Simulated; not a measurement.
# GaPSe4: one run, from forces to fields

The system is GaPSe4, a borrowed structure type, volume estimated. Wanted, at the geometry given: gap or metal, charges, bonding, and the stress on the cell.

Program: an electronic-structure code. Level of theory: DFT, r2SCAN, no spin polarisation, plane waves, PAW. These are calculated values, not measurements.

**1. The system as given**

Symmetry: I222, No. 23, orthorhombic system. Conventional cell: a = 5.746 Å, b = 6.129 Å, c = 9.894 Å, α = 90.00°, β = 90.00°, γ = 90.00°. Se (site symmetry 1) has 1 Ga at 2.06 Å and 1 P at 2.36 Å as nearest neighbours. Ga (site symmetry 222) is surrounded by 4 Se at 2.06 Å. P (site symmetry 222) has 4 Se at 2.36 Å as nearest neighbours.

The coordinates stand in the input below.

Its first density is an earlier solution for the same cell, read from a checkpoint.

**2. The run**

input.yaml

```yaml
crystal:
  lattice:
    - [0.0, 5.745901, 0.0]
    - [6.128962, 0.0, 0.0]
    - [3.064481, 2.872951, -4.946948]
  atoms:
    - { symbol: Se, position: [0.405, 0.315, 0.77] }
    - { symbol: Se, position: [0.825, 0.915, 0.77] }
    - { symbol: Se, position: [0.595, 0.085, 0.23] }
    - { symbol: Se, position: [0.175, 0.685, 0.23] }
    - { symbol: Ga, position: [0.5, 0.0, 0.0] }
    - { symbol: P, position: [0.0, 0.0, 0.0] }
  symmetry: { tolerance: 0.0003 }
kpoints:
  mp_grid: { grid: [5, 5, 5], shift: [0, 0, 0] }
  band_path:
    path:
      - [0.0, 0.0, 0.0]
      - [0.0, 0.0, -0.5]
      - [-0.33136349, 0.0, -0.66568175]
      - [-0.66863651, 0.0, -0.33431825]
      - [0.0, 0.0, 0.0]
      - [0.0, 0.69187093, 0.34593546]
      - [0.0, 0.30812907, -0.34593546]
      - [0.0, 0.0, -0.5]
      - [0.0, 0.0, 0.0]
      - [-0.5, 0.0, -0.5]
      - [-0.5, 0.5, -0.25]
    npoints: 6
magnetization:
  spin_polarized: false
scf:
  occupations: { method: cold, width: 0.1335 }
  lower_state_search: "off"
  max_iter: 200
hamiltonian:
  pseudopotentials: { kind: paw }
  xc: r2scan
basis:
  ecutwfc: 500
  fft_grid_basis: typed
output:
  forces: true
  stress: true
  eigenvalues: true
  bader: true
  populations: true
  elf: true
  write_potential: true
  volumetric_format: npy
  dos:
    e_range: [-12, 8]
    de: 0.05
    projected: { site_lists: { Ga: [Ga], P: [P], Se: [Se] } }
checkpoint:
  read: saved_state
```

Log, shortened:

```text
Warning: RAYON_NUM_THREADS=1 ignored (pool sized by the plan → 1); use --threads N
[...]
Pseudopotentials: kind: paw
Pseudopotential: Se, paw, valence charge 16, recommended cutoff 500 eV (meta_gga), Se.paw
Pseudopotential: Ga, paw, valence charge 13, recommended cutoff 500 eV (meta_gga), Ga.paw
Pseudopotential: P, paw, valence charge 5, recommended cutoff 500 eV (meta_gga), P.paw
Functional definition: r2SCAN
[...]
Crystal: 6 atoms, lattice volume = 174.214 Å³
Basis set: ecut = 500 eV, 4431 PW (Γ), exchange–correlation on 180×180×192 points (64 copies of the dense FFT grid, shifted against one another)
Bands: 50, of which v1, the nominal top of the filled ones, is band 41 counted from 1 (40 counted from 0)
Symmetry: 4 space group operations
Space group: I222 (ITA 23), of the structure as read, at distance tolerance 1.7e-3 Å
k-points: 27 of 125 (time reversal used)
[...]
SCF iter   1: F=—  HF=-26459.339232 eV  |F-HF|=—  |Δ(HF+E_count)|=         —  Δρ=6.51e-4  dr2=4.14e-4  dr2_τ=1.19e-4  ethr=5.77e-7  ⟨swp⟩=3.0  Hψ=8491  notcnv=0
[...]
SCF iter   8: F=-26459.341288 eV  HF=-26459.341288 eV  |F-HF|=9.35e-10  |Δ(HF+E_count)|=   3.78e-9  S|Δr|=  1.39e-10  Δρ=6.02e-7  dr2=7.70e-10  dr2_τ=1.23e-11  ethr=3.00e-12  ⟨swp⟩=7.0  Hψ=6753  notcnv=0
[...]
NSCF: frozen V_eff on 61 k-points
SCF converged after 8 iterations
[...]
Fermi energy:    4.831125 eV
Smearing:        width narrowed from 0.1335 eV (input) to 0.1060 eV after iteration 6, whose occupations did not sum to the number of electrons (Fermi level in a gap)
Step filling:    the computed levels leave a gap of 0.7649 eV = 7.2 smearing widths at the electron count; against every level under it full and every level over it empty, smearing changes F+E_penalty+E_count by -1.73e-9 meV and its σ→0 estimate by -2.06e-6 meV
[...]
--- Forces (eV/Å), atoms counted from 1 ---
  atom   1  Se     3.32565892    -5.50913683     3.08427530
  atom   2  Se    -3.32565892     5.50913652     3.08427586
  atom   3  Se     3.32565892     5.50913683    -3.08427530
  atom   4  Se    -3.32565892    -5.50913652    -3.08427586
  atom   5  Ga     0.00000000     0.00000000     0.00000000
  atom   6  P      0.00000000     0.00000000     0.00000000
[...]
--- Stress (GPa, compression-positive) ---
       14.941194       0.000000      -0.000000
        0.000000      14.509601       0.000000
        0.000000       0.000000      12.344273
  P = ⅓ Tr σ = 13.9317 GPa (139.317 kbar)
--- Band table (eV; the first three rows and the last of 27) ---
[...]
--- Löwdin populations: 6 sites ---
  site symbol       q [e]
     0     Se     16.1035
     1     Se     16.1035
     2     Se     16.1035
     3     Se     16.1035
     4     Ga     12.7389
     5      P      4.3735
  spilling = 0.005774 (of n_electrons = 82.000000)
--- Bader charges: 6 sites ---
  site symbol  charge [e]  shift [e]
     0     Se     -0.3806     0.0063
     1     Se     -0.3806     0.0063
     2     Se     -0.3806     0.0063
     3     Se     -0.3806     0.0063
     4     Ga      1.1039     0.0240
     5      P      0.4184     0.0012
  estimated error of the sums over rays = 5.3e-4 e
```

It took 2.7 min on 1 thread of an Arm CPU, shared host; peak memory 0.95 GiB.

**3. How far from equilibrium**

Sizes of the largest forces and where they point against the nearest neighbour:

```
atom  force (eV/Å)  nearest  distance (Å)     direction
 Se3         7.136      Ga5          2.06  away from it
 Se4         7.136      Ga5          2.06  away from it
 Se1         7.136      Ga5          2.06  away from it
 Se2         7.136      Ga5          2.06  away from it
```

Diagonalising the stress gives 12.34, 14.51, 14.94 GPa, so P = 13.93 GPa (positive in compression).

**4. Band structure**

Levels near the valence-band top on the mesh at the path's corners (eV):

```
point  band 39  band 40  band 41  band 42  band 43  band 44
    Γ    -0.46    -0.40    -0.18     1.38     2.51     3.64
    X    -1.38    -1.01    -0.14     0.85     3.05     3.33
   F2    -0.74    -0.62    -0.59     0.79     2.87     2.98
   Σ0    -0.74    -0.62    -0.59     0.79     2.87     2.98
    Γ    -0.46    -0.40    -0.18     1.38     2.51     3.64
   Y0    -1.20    -0.83    -0.01     1.19     3.00     3.41
   U0    -1.20    -0.83    -0.01     1.19     3.00     3.41
    X    -1.38    -1.01    -0.14     0.85     3.05     3.33
    Γ    -0.46    -0.40    -0.18     1.38     2.51     3.64
    R    -0.93    -0.43    -0.37     1.19     2.78     3.00
    W    -0.67    -0.58    -0.42     1.09     2.33     2.94
```

The same bands between the corners:

```
distance (1/Å)  band 41  band 42
          0.00    -0.18     1.38
          0.21    -0.38     1.32
          0.42    -0.22     1.03
          0.64    -0.14     0.85
          0.76    -0.20     0.81
          0.88    -0.38     0.76
          1.00    -0.59     0.79
          1.24    -0.39     1.10
          1.49    -0.39     1.10
          1.73    -0.59     0.79
          1.98    -0.23     1.24
          2.22    -0.29     1.62
          2.46    -0.18     1.38
          2.70    -0.24     1.55
          2.94    -0.03     1.56
          3.17    -0.01     1.19
          3.42    -0.02     1.49
          3.67    -0.02     1.49
          3.92    -0.01     1.19
          4.02    -0.06     1.01
          4.13    -0.12     0.89
          4.24    -0.14     0.85
          4.45    -0.22     1.03
          4.66    -0.38     1.32
          4.87    -0.18     1.38
          5.08    -0.30     1.53
          5.29    -0.37     1.35
          5.50    -0.37     1.19
          5.67    -0.41     1.15
          5.84    -0.41     1.10
          6.02    -0.42     1.09
```

**5. States by energy**

Counts of states in windows (eV from the Fermi level; tetrahedra), total and projected:

```
from    to  total   P p  Se s  Se p
-5.0  -4.5   1.42  0.48  0.02  0.78
-4.5  -4.0   0.10  0.04  0.00  0.05
-4.0  -3.5   0.14  0.02  0.01  0.09
-3.5  -3.0   2.39  0.19  0.12  1.76
-3.0  -2.5   2.07  0.16  0.10  1.67
-2.5  -2.0   2.17  0.09  0.03  1.89
-2.0  -1.5   1.83  0.04  0.01  1.68
-1.5  -1.0   2.58  0.03  0.01  2.44
-1.0  -0.5   2.77  0.02  0.01  2.67
-0.5   0.0   0.05  0.00  0.00  0.05
 0.0   0.5   0.09  0.00  0.00  0.06
 0.5   1.0   1.68  0.02  0.01  1.16
 1.0   1.5   0.23  0.00  0.00  0.16
 1.5   2.0   0.00  0.00  0.00  0.00
 2.0   2.5   1.62  0.74  0.07  0.65
 2.5   3.0   2.59  1.10  0.09  1.11
```

On the mesh the valence top lies at -0.46 eV and the conduction bottom at 0.31 eV on this scale.

**6. How the electrons are shared**

By element, from the tables in the log (a charge is positive for electrons lost): Löwdin charges also hold the electrons that the projection spills.

| element | atoms | Bader charge (e) | Bader volume (Å³) | Löwdin charge (e) |
| --- | --- | --- | --- | --- |
| Se | 4 | -0.38 | 36.3 | -0.10 |
| Ga | 1 | +1.10 | 9.6 | +0.26 |
| P | 1 | +0.42 | 19.0 | +0.63 |

The Löwdin projection spills 0.6 % of the electrons and depends on the orbitals chosen; where it disagrees with Bader's partition, neither is an observable.

**7. Maps of the fields**

Maps in the plane spanned by a and c at height 0.000 along b (axes of the input's cell), one cell: a runs left to right (17 points from zero), c bottom to top (20 points), 64° apart. These are the smooth PAW fields, not the true ones near the nuclei.

Valence density. Ten steps from '0' (0.02 e/Å³) to '9' (38.00 e/Å³), finer at the low end (step k begins (100^(k/10) - 1)/99 of the way up):
```
11111112686211122
21111001243221112
21110000112222221
11000000001223432
11000000000124652
21000000000013564
21000000000002343
11000000000001122
10000000000000011
00000000000000000
00000001111000000
00000001222100000
00000001343210000
00000001366310000
00000001256421000
00000001234321110
10000011222222211
11100123422111222
01110126862111121
01211125995211121
```

ELF. Ten even steps from '0' (0.00) to '9' (0.89):
```
00563222000233486
95663122211366579
99763112223688678
87642111124798667
76421000013788667
86310000001588768
97410000000268999
98610000000047999
99610035530005899
98400168997200489
64100379999720025
00000379999972000
00000268999985100
00000158877886310
10000147875677532
42111135897677876
75211223478768998
57422221135656996
04632220002334770
00652220110222560
```

Atoms within 0.2 Å of the plane, in fractions of a and c: Ga at (0.50, 0.00), P at (0.00, 0.00).

At the density minimum on some short contacts:

| contact | length (Å) | minimum at (fraction) | density (e/Å³) | ELF |
| --- | --- | --- | --- | --- |
| Se1–Ga5 | 2.062 | deep in a PAW sphere | – | – |
| Se1–P6 | 2.361 | none clear | – | – |

**8. Results**

| quantity | value |
| --- | --- |
| largest force | 7.136 eV/Å on Se |
| pressure | 13.9 GPa |
| formation energy (elements from separate runs) | 0.43 eV/atom |
| gap (mesh and path) | 0.74 eV, indirect |
| least direct gap | 0.98 eV |
| Bader charges | Se -0.38, Ga +1.10, P +0.42 e |

**Reading.** The levels show a gap of 0.74 eV, with the least direct gap at 0.98 eV; within 0.7 eV of the edges the states project mainly on Se p (96 %) below and Se p (69 %) and P s (24 %) above. A semilocal functional usually gives too small a gap. Forces reach 7.1 eV/Å, so the geometry is far from rest and the levels are not those of the relaxed cell. Se feels the largest force, 7.14 eV/Å, so the positions are not relaxed. The geometry is far from any minimum; its shortest contact is 2.06 Å. Ga loses most charge (+1.10 e on average) and Se gains most (-0.38 e). Against the elements' reference phases (Se trigonal (grey) selenium, alpha-Ga (Cmce), P black phosphorus; separate runs with the same functional) the formation energy is 0.43 eV per atom, so at this geometry it is not bound against them.
